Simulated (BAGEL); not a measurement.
# SiH2BrClO (SMILES O[SiH](Cl)Br) at B3LYP/6-31G(d) (density fitting with qzvpp-jkfit, spherical functions)

Aim: the energy change on altering one bond length of SiH2BrClO at B3LYP/6-31G* (density fitting with qzvpp-jkfit, spherical functions), from 2 runs. 

Program for the calculation: BAGEL 1.2.2.

33 further runs of the same task are left out: 3 that didn't finish, 30 set aside as unsound or not needed.

## Step 1: The structure to begin with

SiH2BrClO: 6 atoms, total charge 0, spin state singlet. SMILES: `O[SiH](Cl)Br`. The shape is that of a PBE0-D4/def2-TZVP optimisation. This is one conformer, not always the lowest.

Bond lengths: O1–Si2 1.622 Å, Si2–Cl3 2.042 Å, Si2–Br4 2.209 Å, O1–H5 0.959 Å, Si2–H6 1.468 Å. Angles: O1–Si2–Cl3 111.3°, O1–Si2–Br4 111.1°, Cl3–Si2–Br4 107.7°, O1–Si2–H6 107.3°, Cl3–Si2–H6 109.7°, Br4–Si2–H6 109.8°, Si2–O1–H5 119.2°.

## Step 2: The energy at B3LYP/6-31G(d) (density fitting with qzvpp-jkfit, spherical functions)

The input, input.json:

```json
{ "bagel" : [

{
  "title" : "molecule",
  "basis" : "6-31gs.json",
  "df_basis" : "qzvpp-jkfit",
  "angstrom" : true,
  "geometry" : [
    { "atom" : "O", "xyz" : [    0.744800,    1.104600,   -0.213800 ] },
    { "atom" : "Si", "xyz" : [    0.036200,   -0.276800,    0.254900 ] },
    { "atom" : "Cl", "xyz" : [    0.318200,   -1.760100,   -1.119300 ] },
    { "atom" : "Br", "xyz" : [   -2.141300,   -0.005500,    0.511700 ] },
    { "atom" : "H", "xyz" : [    0.440300,    1.539800,   -1.012700 ] },
    { "atom" : "H", "xyz" : [    0.643900,   -0.666000,    1.533000 ] }
  ]
},
{
  "title" : "ks",
  "xc_func" : "b3lyp"
},
{
  "title" : "print",
  "file" : "orbitals.molden",
  "orbitals" : true
}

]}
```

The basis set 6-31G* is read from a file made from the Basis Set Exchange's data (not shown).

Command:

```sh
$ BAGEL_NUM_THREADS=1 BAGEL input.json > input.out
```

The program printed:

```text
* using 1 threads per process

  ===============================================================
  ===============================================================

  *** Geometry ***

  { "atom" : "O", "xyz" : [      1.407468,      2.087391,     -0.404023 ] },
  { "atom" : "Si", "xyz" : [      0.068408,     -0.523076,      0.481691 ] },
  { "atom" : "Cl", "xyz" : [      0.601311,     -3.326107,     -2.115170 ] },
  { "atom" : "Br", "xyz" : [     -4.046471,     -0.010393,      0.966973 ] },
  { "atom" : "H", "xyz" : [      0.832046,      2.909800,     -1.913726 ] },
  { "atom" : "H", "xyz" : [      1.216795,     -1.258558,      2.896950 ] },

  Number of auxiliary basis functions:      635

  Since a DF basis is specified, we compute 2- and 3-index integrals:
    o Being stored without compression. Storage requirement is 0.038 GB

  Number of basis functions:       86
  Number of electrons      :       76

    * METHOD: MOLECULE                             0.49

  *** Kohn-Sham DFT ***

    * Removing 10966 points whose weight is below 1.00e-10
    * Grid points: 78470

  === Nuclear Repulsion ===
   409.7043590337

       - DIIS with orbital gradients will be used.

  === KS iteration (b3lyp / 6-31gs.json) ===
      0      -3264.21038940          0.18047180           0.44
      1      -2918.60319766          0.21747028           0.42
      2      -3028.60875519          0.14418808           0.41
      3      -3191.57888249          0.16468279           0.42
      4      -3386.22933409          0.13357483           0.42
      5      -3397.46854824          0.07854041           0.42
      6      -3394.47346847          0.07081796           0.42
      7      -3392.26209333          0.07441365           0.42
      8      -3399.17667739          0.03597027           0.43
      9      -3400.01853840          0.01090057           0.43
     10      -3400.10553350          0.00466200           0.42
     11      -3400.11887076          0.00083091           0.43
     12      -3400.11928716          0.00027732           0.42
     13      -3400.11933424          0.00003908           0.42
     14      -3400.11933502          0.00001542           0.42
     15      -3400.11933525          0.00000338           0.42
     16      -3400.11933526          0.00000087           0.42
     17      -3400.11933526          0.00000029           0.43
     18      -3400.11933526          0.00000010           0.43
     19      -3400.11933526          0.00000005           0.42
     20      -3400.11933526          0.00000002           0.43
     21      -3400.11933526          0.00000000           0.42
    * SCF iteration converged.

    * Permanent dipole moment:
           (   -0.137886,    -0.439762,     0.193736) a.u.

    * METHOD: KS                                   9.66

    * METHOD: PRINT                                0.02

  ===============================================================
```

It took 11 s on 1 thread of Arm Neoverse V1, shared host; peak memory 0.4 GiB.

## Step 3: The distorted shape at the same level

The input, job.json:

```json
{ "bagel" : [

{
  "title" : "molecule",
  "basis" : "6-31gs.json",
  "df_basis" : "qzvpp-jkfit",
  "angstrom" : true,
  "geometry" : [
    { "atom" : "O", "xyz" : [    0.897040,    0.887014,    0.185624 ] },
    { "atom" : "Si", "xyz" : [    0.188440,   -0.494386,    0.654324 ] },
    { "atom" : "Cl", "xyz" : [    0.470440,   -1.977686,   -0.719876 ] },
    { "atom" : "Br", "xyz" : [   -1.989060,   -0.223086,    0.911124 ] },
    { "atom" : "H", "xyz" : [    0.440300,    1.539800,   -1.012700 ] },
    { "atom" : "H", "xyz" : [    0.796140,   -0.883586,    1.932424 ] }
  ]
},
{ "title" : "ks", "xc_func" : "b3lyp" },
{ "title" : "print", "file" : "orbitals.molden", "orbitals" : true }

]}
```

The basis set 6-31G* is read from a file made from the Basis Set Exchange's data (not shown).

Command:

```sh
$ BAGEL_NUM_THREADS=1 BAGEL job.json > job.out
```

The program printed:

```text
* using 1 threads per process

  ===============================================================
  ===============================================================

  *** Geometry ***

  { "atom" : "O", "xyz" : [      1.695160,      1.676214,      0.350779 ] },
  { "atom" : "Si", "xyz" : [      0.356100,     -0.934254,      1.236493 ] },
  { "atom" : "Cl", "xyz" : [      0.889003,     -3.737285,     -1.360368 ] },
  { "atom" : "Br", "xyz" : [     -3.758779,     -0.421571,      1.721775 ] },
  { "atom" : "H", "xyz" : [      0.832046,      2.909800,     -1.913726 ] },
  { "atom" : "H", "xyz" : [      1.504487,     -1.669736,      3.651752 ] },

  Number of auxiliary basis functions:      635

  Since a DF basis is specified, we compute 2- and 3-index integrals:
    o Being stored without compression. Storage requirement is 0.038 GB

  Number of basis functions:       86
  Number of electrons      :       76

    * METHOD: MOLECULE                             0.49

  *** Kohn-Sham DFT ***

    * Removing 10532 points whose weight is below 1.00e-10
    * Grid points: 78904

  === Nuclear Repulsion ===
   407.2582830933

       - DIIS with orbital gradients will be used.

  === KS iteration (b3lyp / 6-31gs.json) ===
      0      -3264.51926690          0.17807104           0.47
      1      -2919.28733848          0.23005262           0.42
      2      -3030.13200370          0.14299540           0.43
      3      -3198.11334053          0.15487273           0.43
      4      -3387.12719314          0.12415517           0.43
      5      -3398.29582023          0.06595854           0.43
      6      -3393.98020938          0.06575466           0.43
      7      -3395.52581514          0.06168597           0.43
      8      -3399.87438722          0.01951635           0.43
      9      -3400.00042120          0.00658341           0.43
     10      -3400.03567905          0.00192400           0.42
     11      -3400.03715793          0.00090928           0.42
     12      -3400.03774359          0.00015163           0.43
     13      -3400.03776167          0.00006929           0.43
     14      -3400.03776510          0.00002597           0.43
     15      -3400.03776543          0.00000502           0.43
     16      -3400.03776546          0.00000395           0.43
     17      -3400.03776547          0.00000169           0.43
     18      -3400.03776547          0.00000036           0.43
     19      -3400.03776547          0.00000012           0.44
     20      -3400.03776547          0.00000005           0.43
     21      -3400.03776547          0.00000003           0.44
     22      -3400.03776547          0.00000001           0.45
    * SCF iteration converged.

    * Permanent dipole moment:
           (   -0.116651,    -0.548822,     0.331839) a.u.

    * METHOD: KS                                  10.30

    * METHOD: PRINT                                0.02

  ===============================================================
```

Run time: 11 s. Hardware: 1 thread of Arm Neoverse V1, shared host; peak memory 0.4 GiB.

## Step 4: Summary of results

At B3LYP/6-31G* (density fitting with qzvpp-jkfit, spherical functions):

| quantity | value |
| --- | --- |
| first shape: total energy | -3400.11934 Eh |
| first shape: dipole moment | 1.27 D |
| first shape: HOMO energy | -8.36 eV |
| first shape: LUMO energy | -0.09 eV |
| first shape: HOMO–LUMO gap | 8.27 eV |
| distorted shape: total energy | -3400.03777 Eh |
| distorted shape: dipole moment | 1.66 D |
| distorted shape: HOMO energy | -8.25 eV |
| distorted shape: LUMO energy | -3.07 eV |
| distorted shape: HOMO–LUMO gap | 5.18 eV |
| energy change with the O1–H5 bond stretched from 0.959 to 1.439 Å | 2.220 eV |

**Reading.** With the O1–H5 bond stretched from 0.959 to 1.439 Å the energy rises by 2.22 eV (51 kcal/mol). The first shape isn't relaxed at this level, so the change isn't measured from a minimum.
